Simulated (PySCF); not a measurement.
# One shape, several levels: C5H6N2 (3-aminopyridine)

We compute a comparison of 6 runs (BLYP/6-31G*, M06-L/6-31G*, PBE/6-31G*, SVWN5/6-31G*, revPBE/6-31G*, CCSD(T)/6-31G*) of C5H6N2 (3-aminopyridine). The job is set up through a Python script.

The results are computed with PySCF 2.14.0.

2 further runs of the same task are left out: 2 set aside as unsound or not needed.

**1. Starting point**

C5H6N2 has 13 atoms, charge 0, and is taken as a singlet. As SMILES, `Nc1cccnc1`. The shape is that of a GFN2-xTB optimisation. This is one conformer, not always the lowest.

Bond lengths: N1–C2 1.375 Å, C2–C3 1.396 Å, C3–C4 1.382 Å, C4–C5 1.387 Å, C5–N6 1.323 Å, C2–C7 1.400 Å, N6–C7 1.316 Å, N1–H8 1.007 Å, N1–H9 1.006 Å, C3–H10 1.082 Å, C4–H11 1.079 Å, C5–H12 1.081 Å, C7–H13 1.083 Å. Some angles: N1–C2–C3 121.6°, N1–C2–C7 121.3°, C3–C2–C7 117.0°, C2–C3–C4 119.1°, C3–C4–C5 118.7°, C4–C5–N6 122.8°, C5–N6–C7 118.6°, C2–C7–N6 123.8°, C2–N1–H8 116.9°, C2–N1–H9 116.7°.

**2. The energy at BLYP/6-31G(d) (spherical functions) (run 1)**

File calc.py:

```python
from pyscf import gto, dft

mol = gto.Mole()
mol.atom = [
    ('N', (0.375550, -1.140220, 1.802060)),
    ('C', (0.110990, -0.359180, 0.701490)),
    ('C', (0.266460, -0.847970, -0.597270)),
    ('C', (0.056920, 0.003400, -1.665480)),
    ('C', (-0.305250, 1.317870, -1.409800)),
    ('N', (-0.457480, 1.793490, -0.184670)),
    ('C', (-0.256040, 0.985720, 0.834440)),
    ('H', (0.366570, -2.137860, 1.665350)),
    ('H', (0.000790, -0.825230, 2.681220)),
    ('H', (0.547890, -1.880520, -0.753840)),
    ('H', (0.169550, -0.349280, -2.679420)),
    ('H', (-0.483770, 2.020400, -2.211990)),
    ('H', (-0.392170, 1.419370, 1.817910)),
]
mol.max_memory = 1860
mol.spin = 0
mol.verbose = 3
mol.basis = '6-31g*'
mol.charge = 0
mol.build()

mf = dft.RKS(mol)
mf.xc = 'blyp'
mf.conv_tol = 1e-10
mf.grids.level = 5
mf.kernel()
if not mf.converged:
    mf = mf.newton().run(mf.mo_coeff, mf.mo_occ)

e_tot = mf.e_tot
print('E(%s) = %.9f' % ('BLYP', e_tot))
```

Started as:

```sh
$ OMP_NUM_THREADS=1 python calc.py
```

The program printed:

```text
converged SCF energy = -303.504954048466
E(BLYP) = -303.504954048
```

It took 44 s on 1 thread of Intel Xeon at 2.70GHz, shared host; peak memory 0.6 GiB.

**3. A single-point energy at M06-L/6-31G(d) (spherical functions) (run 2)**

File job.py:

```python
from pyscf import gto, dft

mol = gto.M(
    atom=[
    ('N', (0.375550, -1.140220, 1.802060)),
    ('C', (0.110990, -0.359180, 0.701490)),
    ('C', (0.266460, -0.847970, -0.597270)),
    ('C', (0.056920, 0.003400, -1.665480)),
    ('C', (-0.305250, 1.317870, -1.409800)),
    ('N', (-0.457480, 1.793490, -0.184670)),
    ('C', (-0.256040, 0.985720, 0.834440)),
    ('H', (0.366570, -2.137860, 1.665350)),
    ('H', (0.000790, -0.825230, 2.681220)),
    ('H', (0.547890, -1.880520, -0.753840)),
    ('H', (0.169550, -0.349280, -2.679420)),
    ('H', (-0.483770, 2.020400, -2.211990)),
    ('H', (-0.392170, 1.419370, 1.817910)),
],
    basis='6-31g*',
    verbose=4,
    charge=0,
    max_memory=1860,
)

myscf = dft.RKS(mol, xc='m06-l')
myscf.grids.level = 5
myscf.conv_tol = 1e-10
myscf.kernel()
if not myscf.converged:
    myscf = myscf.newton().run(myscf.mo_coeff, myscf.mo_occ)

etot = myscf.e_tot
print(f'total energy: {etot:.8f} hartree')
```

Started as:

```sh
$ OMP_NUM_THREADS=1 python job.py
```

The program printed:

```text
PySCF version 2.14.0

[... 85 lines left out ...]
converged SCF energy = -303.594298940309
total energy: -303.59429894 hartree
```

Wall time 83 s (1 thread of Intel Xeon at 2.70GHz, shared host); peak memory 0.66 GiB.

Run 3 isn't shown in full; the table further down has it.

**4. A single-point energy at SVWN5/6-31G(d) (spherical functions) (run 4)**

File job.py:

```python
from pyscf import gto, dft

mol = gto.M(
    atom='''
N        0.375550      -1.140220       1.802060
C        0.110990      -0.359180       0.701490
C        0.266460      -0.847970      -0.597270
C        0.056920       0.003400      -1.665480
C       -0.305250       1.317870      -1.409800
N       -0.457480       1.793490      -0.184670
C       -0.256040       0.985720       0.834440
H        0.366570      -2.137860       1.665350
H        0.000790      -0.825230       2.681220
H        0.547890      -1.880520      -0.753840
H        0.169550      -0.349280      -2.679420
H       -0.483770       2.020400      -2.211990
H       -0.392170       1.419370       1.817910
''',
    spin=0,
    basis='6-31g*',
    max_memory=1860,
    verbose=4,
    charge=0,
)

myscf = dft.RKS(mol, xc='svwn')
myscf.conv_tol = 1e-10
myscf.grids.level = 5
myscf.kernel()
if not myscf.converged:
    myscf = myscf.newton().run(myscf.mo_coeff, myscf.mo_occ)

etot = myscf.e_tot
print(f'total energy: {etot:.8f} hartree')
```

Started as:

```sh
$ OMP_NUM_THREADS=1 python job.py
```

The program printed:

```text
PySCF version 2.14.0

[... 89 lines left out ...]
converged SCF energy = -300.961118706123
total energy: -300.96111871 hartree
```

Wall time 26 s (1 thread of Intel Xeon at 2.70GHz, shared host); peak memory 0.43 GiB.

Run 5 isn't shown in full; the table further down has it.

**5. The energy at CCSD(T)/6-31G(d) (spherical functions) (run 6)**

File job.py:

```python
# Nc1cccnc1
from pyscf import gto, scf, cc

system = gto.M(
    atom='''
N      0.709687    -2.154704     3.405400
C      0.209741    -0.678752     1.325624
C      0.503536    -1.602431    -1.128677
C      0.107563     0.006425    -3.147301
C     -0.576839     2.490413    -2.664136
N     -0.864512     3.389205    -0.348976
C     -0.483845     1.862741     1.576863
H      0.692717    -4.039970     3.147055
H      0.001493    -1.559459     5.066771
H      1.035362    -3.553668    -1.424551
H      0.320403    -0.660044    -5.063370
H     -0.914193     3.818003    -4.180055
H     -0.741094     2.682221     3.435352
''',
    max_memory=1860,
    verbose=3,
    basis='6-31g*',
    unit='bohr',
    spin=0,
)

mf = scf.RHF(system)
mf.conv_tol = 1e-10
mf.kernel()
if not mf.converged:
    mf = mf.newton().run(mf.mo_coeff, mf.mo_occ)

mycc = cc.CCSD(mf, frozen=7)
mycc.kernel()
e_t = mycc.ccsd_t()
e_tot = mycc.e_tot + e_t
print('E = %.10f Eh' % e_tot)
```

Started as:

```sh
$ OMP_NUM_THREADS=1 python job.py
```

The program printed:

```text
converged SCF energy = -301.719224996613
E(CCSD) = -302.6968930450791  E_corr = -0.9776680484658758
CCSD(T) correction = -0.0401829830028372
E = -302.7370760281 Eh
```

It took 2.1 min on 1 thread of Intel Xeon at 2.70GHz, shared host; peak memory 1 GiB.

**6. The series**

```csv
run,level,integration grid,frozen core orbitals,energy (Eh),dipole moment (D) of the reference,HOMO energy (eV),LUMO energy (eV),wall time
1,BLYP/6-31G* (spherical functions),5,–,-303.504954,3.39,-4.60,-0.76,44 s
2,M06-L/6-31G* (spherical functions),5,–,-303.594299,3.47,-5.05,-0.89,83 s
3,PBE/6-31G* (spherical functions),5,–,-303.252191,3.44,-4.82,-0.97,52 s
4,SVWN5/6-31G* (spherical functions),5,–,-300.961119,3.53,-4.97,-1.17,26 s
5,revPBE/6-31G* (spherical functions),5,–,-303.547627,3.42,-4.77,-0.91,45 s
6,CCSD(T)/6-31G* (spherical functions),–,7,-302.737076,3.27,-8.03,3.59,2.1 min
```

**7. Results**

| quantity | value |
| --- | --- |
| run 6: total energy | -302.73708 Eh |
| run 6: dipole moment (Hartree–Fock density) | 3.27 D |
| run 6: HOMO energy (Hartree–Fock orbitals) | -8.03 eV |
| run 6: LUMO energy (Hartree–Fock orbitals) | 3.59 eV |
| run 6: HOMO–LUMO gap (Hartree–Fock orbitals) | 11.62 eV |
| run 6: correlation energy (7 core orbitals frozen) | -1017.9 mEh |
| run 6: (T) correction | -40.18 mEh |
| run 6: T1 diagnostic | 0.011 |

**Reading.** Over runs 1, 2, 3, 4, 5 the dipole moment (its size) runs from 3.39 D (BLYP/6-31G*) to 3.53 D (SVWN5/6-31G*). Over runs 1, 2, 3, 4, 5 the HOMO–LUMO gap runs from 3.80 eV (SVWN5/6-31G*) to 4.16 eV (M06-L/6-31G*). Totals of different functionals can't be ranked against each other. All runs together took 6.3 min, the longest 2.1 min.
